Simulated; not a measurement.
# InH2+ (triplet): inputs that go wrong at angle H2–In1–H3 = 125.9°

3 inputs are run for InH2+ (triplet) as typed; the log has to tell whether the result can be used and what must change.

The runs use an electronic-structure code, Gaussian basis; the settings change from run to run.

13 further runs of the same task are left out: 11 that didn't finish, 2 set aside as unsound or not needed.

## (1) What is computed

The geometry derives from a PBE0/def2-TZVP stationary point (not a proven minimum). One angle is set to the value named; bond lengths are kept. No spin-orbit coupling is included. Elements past krypton take def2 core potentials.

3 atoms, charge 1, spin multiplicity 3.

Atoms are counted from 1 here; the program's logs count them from 0.

Bond lengths: In1–H2 1.966 Å, In1–H3 1.966 Å. Angles: H2–In1–H3 125.9°.

## (2) Attempt 1

in.yaml

```yaml
crystal:
  periodic: [false, false, false]
  atoms:
    - {symbol: In, position_ang: [0.000000, 0.000000, -0.015429]}
    - {symbol: H, position_ang: [0.000000, 1.751252, 0.878804]}
    - {symbol: H, position_ang: [0.000000, -1.751252, 0.878804]}
basis:
  gaussian: {orbitals: def2-TZVPP}
total_charge: 1
magnetization: {spin_polarized: false, initial_magnetization: 2}
correlation: {method: full_ci, electrons: valence}
```

On the command line:

```sh
dft run in.yaml --threads 1 --pin off --events-out ev --progress --plain --max-ram 2393MiB
```

Output:

```text
Error: YAML parse error: error: line 11 column 23: unknown variant `full_ci`, expected one of mp2, rpa, ccsd, ccsd_t, bccd, bccd_t, ccsdt, ccsdt_q, ccsdt_q_b, ccsdtq, fci, sc_nevpt2, fic_nevpt4_sd, fic_mrcisd_q, fic_mrcisd_q_relaxed
  --> <input>:11:23
   |
 9 | total_charge: 1
10 | magnetization: {spin_polarized: false, initial_magnetization: 2}
11 | correlation: {method: full_ci, electrons: valence}
   |                       ^ unknown variant `full_ci`, expected one of mp2, rpa, ccsd, ccsd_t, bccd, bccd_t, ccsdt, ccsdt_q, ccsdt_q_b, ccsdtq, fci, sc_nevpt2, fic_nevpt4_sd, fic_mrcisd_q, fic_mrcisd_q_relaxed
```

It took 0.07 s on 1 thread of Intel Xeon at 2.50GHz, shared host.

**Diagnosis.** The run was refused. The method's name isn't one that the program knows. Cure: name one from the list in the message.

## (3) Attempt 2

in.yaml

```yaml
crystal:
  periodic: [false, false, false]
  atoms:
    - {symbol: In, position_ang: [0.000000, 0.000000, -0.015429]}
    - {symbol: H, position_ang: [0.000000, 1.751252, 0.878804]}
    - {symbol: H, position_ang: [0.000000, -1.751252, 0.878804]}
basis:
  gaussian: {orbitals: def2-SVP}
total_charge: 1
magnetization: {spin_polarized: false, initial_magnetization: 2}
correlation: {active_space: {window: {electrons: 4, orbitals: 4}, places: [1, 2]}}
```

The command is unchanged.

Output:

```text
Error: invalid value for `correlation.active_space`: name one of window, places and ras
```

It took 0.1 s on 1 thread of Intel Xeon at 2.50GHz, shared host.

What is wrong: The run was refused. The active space is defined twice. To mend it, keep one definition.

## (4) Attempt 3

in.yaml

```yaml
crystal:
  periodic: [false, false, false]
  atoms:
    - {symbol: In, position_ang: [0.000000, 0.000000, -0.015429]}
    - {symbol: H, position_ang: [0.000000, 1.751252, 0.878804]}
    - {symbol: H, position_ang: [0.000000, -1.751252, 0.878804]}
basis:
  gaussian: {orbitals: def2-SVP}
total_charge: 1
magnetization: {spin_polarized: false, initial_magnetization: 2}
correlation: {active_space: {window: {electrons: 4, orbitals: 4}, states: [{multiplicity: 3, weights: [0]}]}}
accuracy: high
```

Launched as before.

Output:

```text
Error: set 0 asks for 1 states and needs as many positive weights; it has [0.0]
```

Run time: 0.07 s. Hardware: 1 thread of Intel Xeon at 2.50GHz, shared host.

What is wrong: The run was refused. The list of states asked for (weights, spin or count) can't be met. Fix: mend what the message names.

## (5) Summary

| attempt | level | ended | cause | time |
| --- | --- | --- | --- | --- |
| 1 | 'full_ci'/def2-TZVPP | refused | the method's name isn't one that the program knows | 0.07 s |
| 2 | CASSCF(4,4)/def2-SVP | refused | the active space is defined twice | 0.1 s |
| 3 | CASSCF(4,4)/def2-SVP | refused | the list of states asked for (weights, spin or count) can't be met | 0.07 s |

3 refused.
